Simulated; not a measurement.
# ScTe2: one candidate structure, part 3 of 3

Where does ScTe2 go from the start given, marcasite type (Pnnm, No. 58)?

DFT PBE, scalar-relativistic, plane waves, PAW.

## 4. Relaxing cell and atoms

The input, input.yaml:

```yaml
crystal:
  lattice:
    - [6.0696338101, 0.0, 0.0]
    - [0.0, 7.1681816134, 0.0]
    - [0.0, 0.0, 4.274916832]
  atoms:
    - { symbol: Sc, position: [0.0, 0.0, 0.0] }
    - { symbol: Sc, position: [0.5, 0.5, 0.5] }
    - { symbol: Te, position: [0.2082764167, 0.3662495151, 0.0] }
    - { symbol: Te, position: [0.7917235833, 0.6337504849, 0.0] }
    - { symbol: Te, position: [0.7082764167, 0.1337504849, 0.5] }
    - { symbol: Te, position: [0.2917235833, 0.8662495151, 0.5] }
basis:
  ecutwfc: 420
kpoints:
  mp_grid: { grid: [6, 6, 10] }
hamiltonian:
  xc: pbe
scf:
  occupations: { method: gaussian, width: 0.1 }
output:
  forces: true
  stress: true
  eigenvalues: true
relax:
  adjacent_minimum: "off"
  f_tol: 0.01
  max_steps: 80
  cell: { stress_tol: 0.05 }
```

Run with:

```
dft run input.yaml --threads 1 --pin off --max-ram 2560MiB --backend cpu --events-out ev --progress --plain --runs-dir out
```

Output:

```text
Warning: RAYON_NUM_THREADS=1 ignored (pool sized by the plan → 1); use --threads N
Engine: dft, aarch64-unknown-linux-gnu
Pseudopotentials: kind: paw
Pseudopotential: Sc, paw, valence charge 11, recommended cutoff 420 eV (normal), Sc.paw
Pseudopotential: Te, paw, valence charge 16, recommended cutoff 420 eV (normal), Te.paw
Functional definition: PBE
  parameter kappa = 0.804
  parameter beta = 0.06672455060314922
  exchange = pbe_x(kappa = kappa, mu = beta*pi^2/3)
  correlation = pbe_c(beta = beta)
Crystal: 6 atoms, lattice volume = 185.994 Å³
Basis set: ecut = 420 eV, 3649 PW (Γ), exchange–correlation on 90×96×60 points (8 copies of the dense FFT grid, shifted against one another)
Bands: 52, of which v1, the nominal top of the filled ones, is band 43 counted from 1 (42 counted from 0)
Symmetry: 8 space group operations
Space group: Pnnm (ITA 58), of the structure as read, at distance tolerance 5.7e-5 Å
k-points: 96 of 360
Non-local potential: Sc, projectors of the file, l = 0: 3, l = 1: 2, l = 2: 3, l = 3: 1
Non-local potential: Te, projectors of the file, l = 0: 2, l = 1: 2, l = 2: 2, l = 3: 2
PAW form: soft (Blöchl's): semilocal exchange-correlation on the pseudo side does not see the compensation charge
PAW one-centre angular grid: Sc, 590 points (default); XC on 64 Gauss nodes
PAW one-centre angular grid: Te, 590 points (default); XC on 64 Gauss nodes
Initial density: superposition of atomic densities (neutral atoms: chi_scale 0, normalization atom), corrected by the library's trained network
Initial wavefunctions: pseudopotential atomic-orbital guess
Functional: x = pbe(κ = 0.804, μ = 0.2195149727645171), c = pbe(β = 0.06672455060314922)
SCF iter   1: F=—  HF=-32196.731513 eV  |F-HF|=—  |Δ(HF+E_count)|=         —  Δρ=2.94e-3  dr2=2.11e-2  ethr=1.77e-3  ⟨swp⟩=6.8  Hψ=19442  notcnv=0
preconditioner: auto → LDOS  [metal: Δε(μ)=0.004 eV  Ē_g=6.337 eV  σ=0.100 eV  W_gap=0.02  n_scr=42 (ndim 8)  ℏωp=14.9 eV  f_vac=0.013  D(μ)=6.68/eV (n_scr^D=54)  β→1.0]
SCF iter   2: F=—  HF=-32196.728368 eV  |F-HF|=—  |Δ(HF+E_count)|=   3.14e-3  Δρ=9.87e-4  dr2=2.47e-3  ethr=2.46e-5  ⟨swp⟩=2.1  Hψ=7224  notcnv=0
SCF iter   3: F=—  HF=-32196.728426 eV  |F-HF|=—  |Δ(HF+E_count)|=   5.77e-5  Δρ=6.61e-4  dr2=1.05e-3  ethr=2.87e-6  ⟨swp⟩=2.0  Hψ=8729  notcnv=0
SCF iter   4: F=—  HF=-32196.728146 eV  |F-HF|=—  |Δ(HF+E_count)|=   2.80e-4  Δρ=2.06e-4  dr2=1.07e-4  ethr=1.22e-6  ⟨swp⟩=2.0  Hψ=8736  notcnv=0
SCF iter   5: F=—  HF=-32196.728123 eV  |F-HF|=—  |Δ(HF+E_count)|=   2.31e-5  Δρ=4.27e-5  dr2=4.99e-6  ethr=1.25e-7  ⟨swp⟩=2.0  Hψ=8741  notcnv=0
SCF iter   6: F=—  HF=-32196.728107 eV  |F-HF|=—  |Δ(HF+E_count)|=   1.64e-5  Δρ=1.20e-5  dr2=2.69e-7  ethr=5.80e-9  ⟨swp⟩=2.0  Hψ=6237  notcnv=0
SCF iter   7: F=-32196.728107 eV  HF=-32196.728107 eV  |F-HF|=7.97e-9  |Δ(HF+E_count)|=   8.59e-8  Δρ=3.88e-6  dr2=2.76e-8  ethr=1.16e-10  ⟨swp⟩=10.7  Hψ=21621  notcnv=0
SCF 1 converged in 7 iterations: F = -32196.728107 eV  dr2 = 2.76e-8
relax step   1: F+E_penalty+E_count = -32196.72810685 eV  Δ(F+E_penalty+E_count) = +0.000e0 eV  max|allowed force component| = 2.786e-2 eV/Å  Δτ_max = 0.0000 Å  P = -0.063 GPa  Ω = 185.994 Å³  (7 SCF iters, dr2 threshold 1.00e-7 eV, accepted)
Crystal: 6 atoms, lattice volume = 185.481 Å³
Basis set: ecut = 420 eV, 3633 PW (Γ), exchange–correlation on 90×96×60 points (8 copies of the dense FFT grid, shifted against one another)
Initial density: handed on by an earlier stage of this run
Initial wavefunctions: those handed on with the density
iter 1 solved again at ethr=1.82e-6 eV; its pass at ethr=3.10e-3 eV (dr2=1.57e-3 eV) is discarded
SCF iter   1: F=—  HF=-32196.732453 eV  |F-HF|=—  |Δ(HF+E_count)|=         —  Δρ=7.34e-4  dr2=1.63e-3  ethr=1.82e-6  ⟨swp⟩=2.7  Hψ=24698  notcnv=0
preconditioner: auto → LDOS  [metal: Δε(μ)=0.020 eV  Ē_g=6.386 eV  σ=0.100 eV  W_gap=0.11  n_scr=42 (ndim 8)  ℏωp=14.9 eV  f_vac=0.013  D(μ)=6.75/eV (n_scr^D=54)  β→1.0]
SCF iter   2: F=—  HF=-32196.732221 eV  |F-HF|=—  |Δ(HF+E_count)|=   2.32e-4  Δρ=3.07e-4  dr2=1.64e-4  ethr=1.82e-6  ⟨swp⟩=2.5  Hψ=9222  notcnv=0
SCF iter   3: F=—  HF=-32196.732202 eV  |F-HF|=—  |Δ(HF+E_count)|=   1.92e-5  Δρ=1.48e-4  dr2=5.79e-5  ethr=1.91e-7  ⟨swp⟩=2.0  Hψ=9086  notcnv=0
SCF iter   4: F=—  HF=-32196.732189 eV  |F-HF|=—  |Δ(HF+E_count)|=   1.27e-5  Δρ=5.53e-5  dr2=1.01e-5  ethr=6.73e-8  ⟨swp⟩=2.0  Hψ=8920  notcnv=0
SCF iter   5: F=—  HF=-32196.732188 eV  |F-HF|=—  |Δ(HF+E_count)|=   1.74e-6  Δρ=1.59e-5  dr2=9.55e-7  ethr=1.18e-8  ⟨swp⟩=2.0  Hψ=5661  notcnv=0
SCF iter   6: F=-32196.732187 eV  HF=-32196.732187 eV  |F-HF|=6.80e-8  |Δ(HF+E_count)|=   1.16e-7  Δρ=4.70e-6  dr2=8.41e-8  ethr=6.98e-10  ⟨swp⟩=6.9  Hψ=19187  notcnv=0
SCF 2 converged in 6 iterations: F = -32196.732187 eV  dr2 = 8.41e-8
relax step   2: F+E_penalty+E_count = -32196.73218741 eV  Δ(F+E_penalty+E_count) = -4.081e-3 eV  max|allowed force component| = 5.631e-3 eV/Å  Δτ_max = 0.0076 Å  P = -0.010 GPa  Ω = 185.481 Å³  energy of the carried Pulay correction = +7.205e-5 eV  (6 SCF iters, dr2 threshold 6.00e-7 eV, accepted)
Initial wavefunctions: pseudopotential atomic-orbital guess (no wavefunctions were taken with the density)
iter 1 solved again at ethr=5.76e-8 eV; its pass at ethr=3.10e-3 eV (dr2=4.95e-5 eV) is discarded
SCF iter   1: F=—  HF=-32196.731974 eV  |F-HF|=—  |Δ(HF+E_count)|=         —  Δρ=7.23e-5  dr2=2.97e-7  ethr=5.76e-8  ⟨swp⟩=4.1  Hψ=31536  notcnv=0
preconditioner: auto → LDOS  [metal: Δε(μ)=0.019 eV  Ē_g=6.393 eV  σ=0.100 eV  W_gap=0.11  n_scr=42 (ndim 8)  ℏωp=14.9 eV  f_vac=0.013  D(μ)=6.76/eV (n_scr^D=54)  β→1.0]
SCF iter   2: F=—  HF=-32196.732125 eV  |F-HF|=—  |Δ(HF+E_count)|=   1.51e-4  Δρ=2.13e-6  dr2=6.95e-9  ethr=3.45e-10  ⟨swp⟩=2.0  Hψ=9045  notcnv=0
SCF iter   3: F=—  HF=-32196.732125 eV  |F-HF|=—  |Δ(HF+E_count)|=  6.51e-10  Δρ=1.28e-6  dr2=5.46e-9  ethr=8.08e-12  ⟨swp⟩=2.0  Hψ=9159  notcnv=0
SCF iter   4: F=—  HF=-32196.732125 eV  |F-HF|=—  |Δ(HF+E_count)|=   2.06e-9  Δρ=5.18e-7  dr2=6.74e-10  ethr=6.35e-12  ⟨swp⟩=3.0  Hψ=9194  notcnv=0
SCF iter   5: F=—  HF=-32196.732125 eV  |F-HF|=—  |Δ(HF+E_count)|=   1.08e-9  Δρ=2.36e-7  dr2=1.14e-10  ethr=1.00e-12  ⟨swp⟩=2.0  Hψ=8946  notcnv=0
SCF iter   6: F=-32196.732125 eV  HF=-32196.732125 eV  |F-HF|=3.64e-12  |Δ(HF+E_count)|=  4.00e-11  Δρ=3.71e-8  dr2=3.25e-12  ethr=1.00e-12  ⟨swp⟩=6.6  Hψ=18129  notcnv=0
SCF 3 converged in 6 iterations: F = -32196.732125 eV  dr2 = 3.25e-12
relax step   3: F+E_penalty+E_count = -32196.73212482 eV  Δ(F+E_penalty+E_count) = +6.259e-5 eV  max|allowed force component| = 5.616e-3 eV/Å  Δτ_max = 0.0000 Å  P = -0.010 GPa  Ω = 185.481 Å³  stress off target by 1.48e-2 GPa  SCF on the basis re-selected at this cell (its energy is not comparable with the rows above)  (6 SCF iters)
basis re-selected at this cell: Δ(F+E_penalty+E_count) = +6.259e-5 eV, ΔP = +0.000 GPa vs the last step (what re-selecting the basis moved, of the pressure what is left beyond the Pulay correction that the steps carried, after the strain that the cell walked since its last selection, with what the two solves' SCF thresholds leave and, on support functions, any second-order correction that the steps lacked; it is no measure of the basis error at this ecutwfc). This SCF's stress stands 1.48e-2 GPa from its target on what of the cell is left free (relax.cell.stress_tol is 5.00e-2 GPa) and its largest allowed force component is 5.62e-3 eV/Å (relax.f_tol is 1.00e-2 eV/Å): within both
SCF converged after 6 iterations
Free energy (F): -32196.732125 eV
Harris-Foulkes:  -32196.732125 eV  (|F-HF|=3.64e-12)
Internal energy: -32196.698321 eV  (E = F + TS)
E sigma→0 (E₀):  -32196.715223 eV
Entropy (-TS):   -0.033804 eV (-5.634 meV/atom)
Fermi energy:    8.457926 eV
--- Per-component energies (eV) ---
  E_band       = -1404.228132
  E_kinetic    = 1243.658987
  E_local      = -6907.117680  (includes V_loc(G=0)·N_el)
  E_nonlocal   = -1076.215016
  E_hartree    = 3882.389642
  E_xc         = -706.367016
  E_vxc        = -675.668100  (∫ρ·V_xc dr)
  E_paw        = -20561.209599  (= ΣΔE_a)
  E_vpaw       = -1753.664885  (= ΣTr[D̂ρ^β])
  E_aug_tail   = -0.000716  (compensation charges beyond the density's cutoff)
  E_ewald      = -8071.836922
  E_smearing   = -0.033804  (= −TS)
  E_closure    = -0.000000  (closes the sum)
  Σ components = -32196.732125   (vs F -32196.732125, Δ=0.00e0)
--- Forces (eV/Å), atoms counted from 1 ---
  atom   1  Sc    -0.00000000     0.00000000     0.00000000
  atom   2  Sc     0.00000000     0.00000000     0.00000000
  atom   3  Te     0.00016058     0.00561551     0.00000000
  atom   4  Te    -0.00016058    -0.00561551     0.00000000
  atom   5  Te     0.00016058    -0.00561551     0.00000000
  atom   6  Te    -0.00016058     0.00561551     0.00000000
  max |Σ_I F_I| component: 1.73e-18 eV/Å
--- Stress (GPa, compression-positive) ---
       -0.008526       0.000000       0.000000
        0.000000      -0.006994       0.000000
        0.000000       0.000000      -0.014791
  P = ⅓ Tr σ = -0.0101 GPa (-0.101 kbar)
--- Band table (eV; the first three rows and the last of 96) ---
  k-point 0: bands = ["-41.4556", "-41.4554", "-27.9948", "-27.9938", "-27.9629", "-27.9612", "-27.9564", "-27.9550", "-27.9479", "-27.9465", "-27.9357", "-27.9336", "-27.9260", "-27.9252", "-27.8428", "-27.8415", "-27.8405", "-27.8401", "-27.8391", "-27.8383", "-27.8379", "-27.8370", "-20.0851", "-20.0825", "-20.0800", "-20.0784", "-20.0540", "-20.0497", "-3.4016", "-2.3070", "-1.7173", "-1.5352", "3.9830", "4.6939", "5.4227", "5.6392", "6.4184", "6.5298", "6.6830", "6.9606", "7.0800", "8.2303", "9.1850", "9.3470", "9.7138", "9.8763", "9.8824", "9.9855", "10.0512", "10.2934", "11.3915", "12.2396"]
  k-point 1: bands = ["-41.4555", "-41.4554", "-27.9948", "-27.9938", "-27.9628", "-27.9612", "-27.9564", "-27.9550", "-27.9479", "-27.9466", "-27.9357", "-27.9336", "-27.9260", "-27.9253", "-27.8427", "-27.8416", "-27.8406", "-27.8401", "-27.8390", "-27.8381", "-27.8377", "-27.8368", "-20.0847", "-20.0843", "-20.0820", "-20.0783", "-20.0535", "-20.0494", "-3.3522", "-2.2974", "-1.6999", "-1.5262", "4.0584", "4.7323", "5.4070", "5.6608", "6.3758", "6.4173", "6.5089", "6.8615", "7.0684", "7.7816", "9.0126", "9.4049", "9.4543", "9.9001", "9.9889", "10.1862", "10.3473", "10.4157", "11.3987", "12.0030"]
  k-point 2: bands = ["-41.4554", "-41.4552", "-27.9947", "-27.9939", "-27.9625", "-27.9612", "-27.9562", "-27.9551", "-27.9479", "-27.9468", "-27.9355", "-27.9338", "-27.9261", "-27.9255", "-27.8423", "-27.8419", "-27.8410", "-27.8401", "-27.8385", "-27.8378", "-27.8372", "-27.8365", "-20.0893", "-20.0872", "-20.0836", "-20.0782", "-20.0521", "-20.0486", "-3.2111", "-2.2810", "-1.6522", "-1.5034", "4.2770", "4.8067", "5.3704", "5.6858", "5.8459", "6.3859", "6.4191", "6.5840", "7.0394", "7.0417", "8.6031", "8.9122", "9.7186", "9.8498", "10.2406", "10.4601", "10.5583", "10.7478", "11.4138", "11.6970"]
  k-point 95: bands = ["-41.4549", "-41.4549", "-27.9943", "-27.9943", "-27.9615", "-27.9615", "-27.9563", "-27.9563", "-27.9468", "-27.9468", "-27.9350", "-27.9350", "-27.9258", "-27.9258", "-27.8414", "-27.8414", "-27.8413", "-27.8413", "-27.8368", "-27.8368", "-27.8360", "-27.8360", "-20.1015", "-20.1015", "-20.0794", "-20.0794", "-20.0477", "-20.0477", "-2.3715", "-2.3715", "-1.6661", "-1.6661", "4.3886", "4.3886", "4.4701", "4.4701", "6.5595", "6.5595", "6.6464", "6.6464", "7.0098", "7.0098", "8.3940", "8.3940", "9.9193", "9.9193", "10.2827", "10.2827", "10.5123", "10.5123", "11.6000", "11.6000"]
--- Relaxed structure (2 steps of the walk, 2 accepted, 1 SCFs on fresh bases) ---
  F+E_penalty+E_count = -32196.73212482 eV   max|allowed force component| = 5.616e-3 eV/Å   (the final SCF, on the basis selected at the relaxed cell)
  cell:  # Å, volume = 185.4812 Å³
    - [6.111630342835676, 0.0, 0.0]
    - [0.0, 7.17356136580479, 0.0]
    - [0.0, 0.0, 4.230659318297298]
  atoms:
    - { symbol: Sc, position: [2.38169705434589e-20, -5.373552312868177e-35, 0.0] }
    - { symbol: Sc, position: [0.5, 0.49999999999999994, 0.49999999999999994] }
    - { symbol: Te, position: [0.20741735215525103, 0.3670145671057145, 0.0] }
    - { symbol: Te, position: [0.792582647844749, 0.6329854328942853, 0.0] }
    - { symbol: Te, position: [0.7074173521552509, 0.1329854328942854, 0.49999999999999994] }
    - { symbol: Te, position: [0.29258264784474897, 0.8670145671057147, 0.49999999999999994] }
```

Wall time 3.3 min (1 thread of Arm Neoverse V2, shared host); peak memory 0.86 GiB.

The steps of the relaxation:

| step | E - E(step 1) (eV/cell) | largest force component (eV/Å) | pressure (GPa) | volume (Å³) |
| --- | --- | --- | --- | --- |
| 1 | 0.0000 | 0.0279 | -0.06 | 185.99 |
| 2 | -0.0041 | 0.0056 | -0.01 | 185.48 |
| 3 | -0.0040 | 0.0056 | -0.01 | 185.48 |

Step 1 is the start. Step 3 repeats the geometry before it on a plane-wave basis chosen anew for that cell, so its energy need not be comparable with the rows above.

|  | before | after | change |
| --- | --- | --- | --- |
| a (Å) | 6.070 | 6.112 | +0.7 % |
| b (Å) | 7.168 | 7.174 | +0.1 % |
| c (Å) | 4.275 | 4.231 | -1.0 % |
| volume (Å³/atom) | 31.00 | 30.91 | -0.3 % |
| shortest distance (Å) | 2.914 | 2.922 | +0.3 % |
| space group (0.01 Å) | Pnnm | Pnnm | same |

Forces and stress were held to the start's 8 operations: a distortion of lower symmetry was not tested.

## 5. Results

What follows sums up all 3 parts. Changes of volume or cell count from the first structure of part 1.

Formation energies count from the elements, computed with the same settings in runs not shown here.

```
                          quantity                                                                      value
                              cell  a = 6.112 Å, b = 7.174 Å, c = 4.231 Å, α = 90.00°, β = 90.00°, γ = 90.00°
                       space group                                                              Pnnm (No. 58)
                            volume                                                              30.91 Å³/atom
                   gap on the mesh                                                               none (metal)
formation energy from the elements                                                             -0.877 eV/atom
```

What this shows: The space group stayed Pnnm, and from the first guess the volume went from 25.90 to 30.91 Å³/atom. With -0.88 eV/atom it lies under the elements, which doesn't yet make it stable against other compounds of them. Spin-orbit coupling is left out for Te.
